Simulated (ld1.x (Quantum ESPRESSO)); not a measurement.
# A PAW potential for thorium, from input to tests

Task: generate the file, and judge it by its errors in other configurations, its logarithmic derivatives, its ghosts and its cutoff.

Method: ld1.x (Quantum ESPRESSO) 7.5, LDA (PW92), scalar-relativistic.

**1. Starting point**

The settings as typed:

```
element                 : thorium (Th, Z = 90)
type                    : PAW
frozen core             : [Xe] 4f14 5d10
valence charge          : 12
reference configuration : 5f0 6s2 6p6 6d2 7s2 7p0
partial waves           : 6s (bound): rcut 2.15, rcutus 2.55 bohr; 7s (bound): rcut 2.15, rcutus 2.55 bohr; 6p (bound): rcut 2.45, rcutus 2.75 bohr; 7p (bound, empty): rcut 2.45, rcutus 2.75 bohr; 6d (bound): rcut 2.45, rcutus 3.30 bohr; 6d channel at 0.1 Ry: rcut 2.45, rcutus 3.30 bohr; 5f (bound, empty): rcut 1.55, rcutus 1.95 bohr; 5f channel at 2.55 Ry: rcut 1.55, rcutus 1.95 bohr
local potential         : all-electron potential smoothed inside 1.75 bohr (lloc = -1)
core correction         : Bessel-smoothed model core inside 1.10 bohr
augmentation charge     : PSQ, inside the norm-conserving radii
```

An earlier all-electron run gives the scale for the radii.

All-electron outer shells of the reference configuration (LDA (PW92), scalar-relativistic, ld1.x):

```json
{"shell": "5p", "level (eV)": "-190.54", "outermost node (bohr)": "0.42", "outermost maximum (bohr)": "0.73"}
{"shell": "5d", "level (eV)": "-90.97", "outermost node (bohr)": "0.44", "outermost maximum (bohr)": "0.84"}
{"shell": "6s", "level (eV)": "-46.17", "outermost node (bohr)": "0.81", "outermost maximum (bohr)": "1.40"}
{"shell": "6p", "level (eV)": "-23.48", "outermost node (bohr)": "0.92", "outermost maximum (bohr)": "1.67"}
{"shell": "7s", "level (eV)": "-4.57", "outermost node (bohr)": "1.82", "outermost maximum (bohr)": "3.49"}
{"shell": "5f", "level (eV)": "-3.99", "outermost node (bohr)": "0.46", "outermost maximum (bohr)": "1.15"}
{"shell": "6d", "level (eV)": "-3.21", "outermost node (bohr)": "1.13", "outermost maximum (bohr)": "2.43"}
{"shell": "7p", "level (eV)": "-1.33", "outermost node (bohr)": "2.27", "outermost maximum (bohr)": "4.89"}
```

**2. The generation run**

Contents of Th.in:

```
 &input
   title='Th', zed=90., rel=1, dft='PW', iswitch=3,
   config='[Rn] 5f0 6d2 7s2 7p0',
   nld=4, rlderiv=3.60, eminld=-5.0, emaxld=5.0, deld=0.02
 /
 &inputp
   pseudotype=3, lpaw=.true., tm=.true., lloc=-1, rcloc=1.75,
   nlcc=.true., new_core_ps=.true., rcore=1.10,
   which_augfun='PSQ', rmatch_augfun_nc=.true.,
   file_pseudopw='Th.UPF', file_wfcaegen='ae.wfc', file_wfcncgen='nc.wfc', file_beta='beta', file_chi='chi', file_wfcusgen='us.wfc'
 /
8
6S  1  0   2.00   0.00  2.15  2.55  0.0
7S  2  0   2.00   0.00  2.15  2.55  0.0
6P  2  1   6.00   0.00  2.45  2.75  0.0
7P  3  1   0.00   0.00  2.45  2.75  0.0
6D  3  2   2.00   0.00  2.45  3.30  0.0
6D  3  2   0.00   0.10  2.45  3.30  0.0
5F  4  3   0.00   0.00  1.55  1.95  0.0
5F  4  3   0.00   2.55  1.55  1.95  0.0
 &test
   configts(1)='5f0 6s2 6p6 6d2 7s2 7p0'
 /
```

Run with:

```
ld1.x < Th.in > Th.out
```

The output, Th.out (without the banner and most projector matrices):

```text
     Program LD1 v.7.5
     --------------------------- All-electron run ----------------------------

     Th
     scalar relativistic calculation

     atomic number is 90.00
     dft =PW   lsd =0 sic =0 latt =0  beta=0.20 tr2=1.0E-14
     Exchange-correlation= PW
                           (   1   4   0   0   0   0   0)
     mesh =1289 r(mesh) =  99.50325 a.u. xmin = -7.00 dx = 0.01250
     1 Ry =  13.60569312 eV, c = 137.03599908

     n l     nl                  e(Ry)          e(Ha)          e(eV)
     1 0     1S 1( 2.00)     -8083.4822     -4041.7411   -109981.3781
     2 0     2S 1( 2.00)     -1499.0391      -749.5196    -20395.4662
     2 1     2P 1( 6.00)     -1254.3361      -627.1680    -17066.1114
     3 0     3S 1( 2.00)      -375.6825      -187.8413     -5111.4212
     3 1     3P 1( 6.00)      -307.4048      -153.7024     -4182.4548
     4 0     4S 1( 2.00)       -94.3929       -47.1964     -1284.2807
     4 1     4P 1( 6.00)       -72.0763       -36.0381      -980.6476
     3 2     3D 1(10.00)      -246.2372      -123.1186     -3350.2279
     5 0     5S 1( 2.00)       -20.8263       -10.4132      -283.3567
     5 1     5P 1( 6.00)       -14.0047        -7.0024      -190.5438
     4 2     4D 1(10.00)       -48.9798       -24.4899      -666.4037
     6 0     6S 1( 2.00)        -3.3934        -1.6967       -46.1700
     5 2     5D 1(10.00)        -6.6861        -3.3430       -90.9687
     4 3     4F 1(14.00)       -24.2337       -12.1169      -329.7169
     6 1     6P 1( 6.00)        -1.7257        -0.8628       -23.4790
     5 3     5F 1( 0.00)        -0.2934        -0.1467        -3.9922
     6 2     6D 1( 2.00)        -0.2357        -0.1178        -3.2067
     7 0     7S 1( 2.00)        -0.3357        -0.1679        -4.5675
     7 1     7P 1( 0.00)        -0.0981        -0.0490        -1.3345

     final scf error:  4.9E-16 reached in  33 iterations

     Etot =  -52868.504400 Ry,  -26434.252200 Ha, -719312.646741 eV

     Ekin =   61681.563467 Ry,   30840.781734 Ha,  839220.423884 eV
     Encl = -133416.599932 Ry,  -66708.299966 Ha,-1815225.316182 eV
     Eh   =   19746.913734 Ry,    9873.456867 Ha,  268670.448389 eV
     Exc  =    -880.381670 Ry,    -440.190835 Ha,  -11978.202833 eV

     normalization and overlap integrals

     s(1S/1S) =  1.000000  <r> =   0.0141  <r2> =    0.0003  r(max) =   0.0084
     s(2S/2S) =  1.000000  <r> =   0.0592  <r2> =    0.0042  r(max) =   0.0498
     s(2P/2P) =  1.000000  <r> =   0.0549  <r2> =    0.0037  r(max) =   0.0423
     s(3S/3S) =  1.000000  <r> =   0.1528  <r2> =    0.0267  r(max) =   0.1405
     s(3P/3P) =  1.000000  <r> =   0.1566  <r2> =    0.0285  r(max) =   0.1441
     s(4S/4S) =  1.000000  <r> =   0.3318  <r2> =    0.1242  r(max) =   0.3167
     s(4P/4P) =  1.000000  <r> =   0.3567  <r2> =    0.1445  r(max) =   0.3371
     s(3D/3D) =  1.000000  <r> =   0.1422  <r2> =    0.0236  r(max) =   0.1165
     s(5S/5S) =  1.000000  <r> =   0.6968  <r2> =    0.5426  r(max) =   0.6621
     s(5P/5P) =  1.000000  <r> =   0.7848  <r2> =    0.6911  r(max) =   0.7318
     s(4D/4D) =  1.000000  <r> =   0.3709  <r2> =    0.1583  r(max) =   0.3371
     s(6S/6S) =  1.000000  <r> =   1.5311  <r2> =    2.6167  r(max) =   1.4017
     s(5D/5D) =  1.000000  <r> =   0.9291  <r2> =    0.9805  r(max) =   0.8396
     s(4F/4F) =  1.000000  <r> =   0.3703  <r2> =    0.1610  r(max) =   0.2975
     s(6P/6P) =  1.000000  <r> =   1.8759  <r2> =    3.9574  r(max) =   1.6698
     s(5F/5F) =  1.000000  <r> =   1.5975  <r2> =    3.2013  r(max) =   1.1476
     s(6D/6D) =  1.000000  <r> =   3.1447  <r2> =   11.6763  r(max) =   2.4295
     s(7S/7S) =  1.000000  <r> =   4.0404  <r2> =   18.4067  r(max) =   3.4910
     s(7P/7P) =  1.000000  <r> =   5.8481  <r2> =   39.0542  r(max) =   4.8924

     ------------------------ End of All-electron run ------------------------

     --------------------- Generating PAW atomic setup --------------------

      Generating local potential from pseudized AE potential:
      Matching radius rcloc =   1.7500

      Local pseudo, rcloc= 1.734 Estimated cut-off energy=     8.30 Ry

      Computing core charge for nlcc:

       r > 1.11 : true rho core
      Core charge pseudized with two Bessel functions
      Integrated core pseudo-charge :  29.17
      Wfc-us  6S rcutus= 2.522  Estimated cut-off energy=     8.88 Ry
      Wfc-us  7S rcutus= 2.522  Estimated cut-off energy=    17.87 Ry
      Wfc-us  6P rcutus= 2.719  Estimated cut-off energy=    11.49 Ry
      Wfc-us  7P rcutus= 2.719  Estimated cut-off energy=    20.66 Ry
      Wfc-us  6D rcutus= 3.321  Estimated cut-off energy=    10.43 Ry
      Wfc-us  6D rcutus= 3.321  Estimated cut-off energy=    11.84 Ry
      Wfc-us  5F rcutus= 1.964  Estimated cut-off energy=    40.97 Ry
      Wfc-us  5F rcutus= 1.964  Estimated cut-off energy=    70.54 Ry

     Required augmentation: PSQ   radius:    3.300000

     Q pseudized with Bessel functions
     Expected ecutrho=     244.5100 due to l1=  3   l2=  3

     Estimated PAW energy = -939.119670 Ryd

     The PAW screened D coefficients
    12.87947     7.47061     0.00000     0.00000     0.00000     0.00000
     0.00000     0.00000
     7.47061     4.22409     0.00000     0.00000     0.00000     0.00000
     0.00000     0.00000
     0.00000     0.00000     2.85557     1.54226     0.00000     0.00000
     0.00000     0.00000
     0.00000     0.00000     1.54226     0.71903     0.00000     0.00000
     0.00000     0.00000
     0.00000     0.00000     0.00000     0.00000     0.33138     0.24937
     0.00000     0.00000
     0.00000     0.00000     0.00000     0.00000     0.24937     0.18946
     0.00000     0.00000
     0.00000     0.00000     0.00000     0.00000     0.00000     0.00000
    -0.81698    -0.53824
     0.00000     0.00000     0.00000     0.00000     0.00000     0.00000
    -0.53824    -3.98083

     The PAW descreened D coefficients (US)
     2.03368     0.28611     0.00000     0.00000     0.00000     0.00000
     0.00000     0.00000
     0.28611    -0.14462     0.00000     0.00000     0.00000     0.00000
     0.00000     0.00000
     0.00000     0.00000     1.25856    -1.23463     0.00000     0.00000
     0.00000     0.00000
     0.00000     0.00000    -1.23463    -0.43966     0.00000     0.00000
     0.00000     0.00000
     0.00000     0.00000     0.00000     0.00000     1.52941     0.07602
     0.00000     0.00000
     0.00000     0.00000     0.00000     0.00000     0.07602     0.14230
     0.00000     0.00000
     0.00000     0.00000     0.00000     0.00000     0.00000     0.00000
     3.17980     1.04194
     0.00000     0.00000     0.00000     0.00000     0.00000     0.00000
     1.04194    -5.11523

     ------------------- End of pseudopotential generation -------------------

     [... the all-electron block is printed once more ...]


     Computing logarithmic derivative in   3.60189
     Computing logarithmic derivative in   3.60189
     Computing the partial wave expansion
     R is outside the sphere for l=    0 j= 0.00
     R is outside the sphere for l=    0 j= 0.00
     R is outside the sphere for l=    1 j= 0.00
     R is outside the sphere for l=    1 j= 0.00
     R is outside the sphere for l=    2 j= 0.00
     R is outside the sphere for l=    2 j= 0.00
     R is outside the sphere for l=    3 j= 0.00
     R is outside the sphere for l=    3 j= 0.00

     ---------------------- Testing the pseudopotential ----------------------

     Th
     scalar relativistic calculation

     atomic number is 90.00   valence charge is 12.00
     dft = SLA  PW   NOGX NOGC   lsd =0 sic =0 latt =0  beta=0.20 tr2=1.0E-14
     mesh =1289 r(mesh) =  99.50325 xmin = -7.00 dx = 0.01250

     n l     nl             e AE (Ry)        e PS (Ry)    De AE-PS (Ry)
     4 3     5F   1( 0.00)       -0.29342       -0.29327       -0.00015
     1 0     6S   1( 2.00)       -3.39343       -3.39330       -0.00014
     2 1     6P   1( 6.00)       -1.72567       -1.72559       -0.00008
     3 2     6D   1( 2.00)       -0.23569       -0.23566       -0.00003
     2 0     7S   1( 2.00)       -0.33570       -0.33569       -0.00002
     3 1     7P   1( 0.00)       -0.09809       -0.09809        0.00000

     eps = 6.4E-15  iter =  8

     Etot =  -52868.504400 Ry,  -26434.252200 Ha, -719312.646741 eV
     Etotps =  -939.119671 Ry,    -469.559835 Ha,  -12777.374046 eV

     Ekin =     144.661285 Ry,      72.330642 Ha,    1968.217046 eV
     Encl =    -259.661300 Ry,    -129.830650 Ha,   -3532.871962 eV
     Ehrt =      56.263009 Ry,      28.131504 Ha,     765.497229 eV
     Ecxc =    -880.382664 Ry,    -440.191332 Ha,  -11978.216359 eV
     (Ecc =     -81.690860 Ry,     -40.845430 Ha,   -1111.460773 eV)

     ---------------------- End of pseudopotential test ----------------------
```

It took 1.8 s on 1 thread of Neoverse-V1, shared host. (Generation and the later configuration tests together.)

Partial waves on a coarse radial grid (AE all-electron, PS pseudo):

```csv
r (bohr),7s AE,7s PS,7p AE,7p PS
0.165,-0.0072,0.2036,0.0133,-0.0171
0.330,0.0652,0.3845,-0.0653,-0.0649
0.495,-0.1660,0.5235,0.0833,-0.1340
0.660,-0.1382,0.6077,0.1241,-0.2111
0.825,0.0401,0.6320,0.0509,-0.2816
0.990,0.2018,0.5994,-0.0555,-0.3331
1.155,0.2812,0.5192,-0.1433,-0.3572
1.320,0.2776,0.4054,-0.1944,-0.3513
1.485,0.2134,0.2728,-0.2083,-0.3178
1.650,0.1141,0.1352,-0.1923,-0.2633
1.815,0.0001,0.0032,-0.1549,-0.1960
1.980,-0.1144,-0.1171,-0.1039,-0.1241
2.145,-0.2206,-0.2231,-0.0457,-0.0532
2.310,-0.3137,-0.3144,0.0151,0.0135
2.475,-0.3916,-0.3916,0.0754,0.0753
2.640,-0.4542,-0.4542,0.1329,0.1329
2.805,-0.5023,-0.5023,0.1864,0.1864
2.970,-0.5373,-0.5373,0.2352,0.2352
3.135,-0.5607,-0.5607,0.2788,0.2788
3.300,-0.5741,-0.5741,0.3172,0.3172
3.465,-0.5791,-0.5791,0.3506,0.3506
3.630,-0.5772,-0.5772,0.3791,0.3791
3.795,-0.5695,-0.5695,0.4029,0.4029
3.960,-0.5573,-0.5573,0.4224,0.4224
4.125,-0.5415,-0.5415,0.4379,0.4379
4.290,-0.5229,-0.5229,0.4498,0.4498
```

**3. Transferability test**

Contents of Th.test.in:

```
 &input
   title='Th', zed=90., rel=1, dft='PW', iswitch=2,
   config='[Rn] 5f0 6d2 7s2 7p0'
 /
 &test
   file_pseudo='Th.UPF', nconf=10,
   configts(1)='5f0 6s2 6p6 6d2 7s2 7p0',
   configts(2)='5f0 6s2 6p6 6d2 7s1 7p0',
   configts(3)='5f0 6s2 6p6 6d2 7s0 7p0',
   configts(4)='5f0 6s2 6p6 6d1 7s0 7p0',
   configts(5)='5f0 6s2 6p6 6d1 7s2 7p1',
   configts(6)='5f1 6s2 6p6 6d1 7s2 7p0',
   configts(7)='5f1 6s2 6p6 6d2 7s0 7p0',
   configts(8)='5f0 6s2 6p6 6d2 7s0 7p2',
   configts(9)='5f0 6s2 6p6 6d2 7s2 7p0', lsdts(9)=1,
   configts(10)='5f0 6s2 6p6 6d2 7s1 7p0', lsdts(10)=1
 /
```

Run with:

```
ld1.x < Th.test.in > Th.test.out
```

Th.test.out, the pseudopotential blocks:

```text
     ---------------------- Testing the pseudopotential ----------------------

     Th
     scalar relativistic calculation

     atomic number is 90.00   valence charge is 12.00
     dft =SLA  PW   NOGX NOGC   lsd =0 sic =0 latt =0  beta=0.20 tr2=1.0E-14
     mesh =1289 r(mesh) =  99.50325 xmin = -7.00 dx = 0.01250

     n l     nl             e AE (Ry)        e PS (Ry)    De AE-PS (Ry)
     4 3     5F   1( 0.00)       -0.29342       -0.29327       -0.00015
     1 0     6S   1( 2.00)       -3.39343       -3.39330       -0.00014
     2 1     6P   1( 6.00)       -1.72567       -1.72559       -0.00008
     3 2     6D   1( 2.00)       -0.23569       -0.23566       -0.00003
     2 0     7S   1( 2.00)       -0.33570       -0.33569       -0.00002
     3 1     7P   1( 0.00)       -0.09809       -0.09809        0.00000

     eps = 6.4E-15  iter =  8

     Etot =  -52868.504400 Ry,  -26434.252200 Ha, -719312.646741 eV
     Etotps =  -939.119671 Ry,    -469.559835 Ha,  -12777.374046 eV

     Ekin =     144.661285 Ry,      72.330642 Ha,    1968.217046 eV
     Encl =    -259.661300 Ry,    -129.830650 Ha,   -3532.871962 eV
     Ehrt =      56.263009 Ry,      28.131504 Ha,     765.497229 eV
     Ecxc =    -880.382664 Ry,    -440.191332 Ha,  -11978.216359 eV
     (Ecc =     -81.690860 Ry,     -40.845430 Ha,   -1111.460773 eV)

     ---------------------- End of pseudopotential test ----------------------
```

9 tests gave no usable energy difference (5f0 6s2 6p6 6d2 7s1 7p0; 5f0 6s2 6p6 6d2 7s0 7p0; 5f0 6s2 6p6 6d1 7s0 7p0; 5f0 6s2 6p6 6d1 7s2 7p1; others); the test run stopped with "negative rho".

**4. Logarithmic derivatives**

Taken from the files of the generation run. The phase is arctan(r·u′/u) with u = r·R, unwrapped, with energies in Ry. A pole is an energy at which the radial function vanishes at the test radius. The pseudo phase is shifted by a multiple of π to meet the all-electron one at the reference energy. Levels narrower than the energy grid can be missing from the poles. Left out: s, p, where the overlap operator is not positive , so their phases aren't trusted. The last column is the largest difference on the grid between −1 and +1 Ry.

```tsv
channel	radius (bohr)	reference (Ry)	poles AE	poles PS	window around the reference with phases within 0.05 rad (Ry)	largest difference near zero (rad)
d	3.60	-0.24	0.28, 4.30	0.28, 3.33	below 1.6	0.002
f	3.60	-0.29	-0.23, 2.61	-0.23, 2.61	below 4.3	0.005
```

Phases (rad) along the scan:

```csv
E (Ry),f AE,f PS,d AE,d PS
-5.00,1.450,1.450,1.443,1.443
-4.48,1.444,1.444,1.435,1.435
-3.96,1.436,1.436,1.426,1.426
-3.44,1.427,1.427,1.414,1.414
-2.92,1.415,1.415,1.399,1.399
-2.40,1.401,1.401,1.378,1.378
-1.88,1.381,1.381,1.346,1.346
-1.36,1.351,1.351,1.289,1.289
-0.84,1.293,1.293,1.135,1.135
-0.32,-0.582,-0.578,-0.371,-0.371
0.20,-1.893,-1.893,-1.535,-1.535
0.72,-2.232,-2.233,-1.708,-1.709
1.24,-3.767,-3.772,-1.870,-1.875
1.76,-4.482,-4.483,-2.343,-2.448
2.28,-4.652,-4.652,-4.024,-4.221
2.80,-4.741,-4.741,-4.479,-4.575
3.32,-4.818,-4.819,-4.607,-4.709
3.84,-4.932,-4.938,-4.673,-4.872
4.36,-5.301,-5.379,-4.717,-6.906
4.88,-7.168,-7.322,-4.757,-7.697
```

**5. Cutoff and ghost test in a Bessel basis**

This step uses the generator's waves and projectors in a separate script. Basis: spherical Bessel functions vanishing at 20 bohr, q² up to the cutoff; potential fixed at the reference.

No cutoffs are read. The overlap operator is not positive in s, p (lowest eigenvalue -0.015), so the test is not defined there. The ghost test is not conclusive.

**6. Results**

| quantity | value |
| --- | --- |
| cutoffs | not determined |
| bound ghosts | not determined |
| configuration tests | no usable energy difference |
| largest phase difference near zero energy, channels read | 0.005 rad |
| lowest eigenvalue of the overlap (Bessel basis) | -0.015 (s) |
| density cutoff estimated by the generator | 245 Ry |

What this shows: The overlap operator is not positive definite in s, p, so a plane-wave run would break down once the basis is large enough. The test run broke off, so later configurations gave nothing; no test gave an energy difference. No cutoffs are read. Ghosts could not be judged. Near zero energy the phases of the channels with partial waves that could be evaluated agree within 0.005 rad. These are tests on the free atom; a crystal test is still owed.
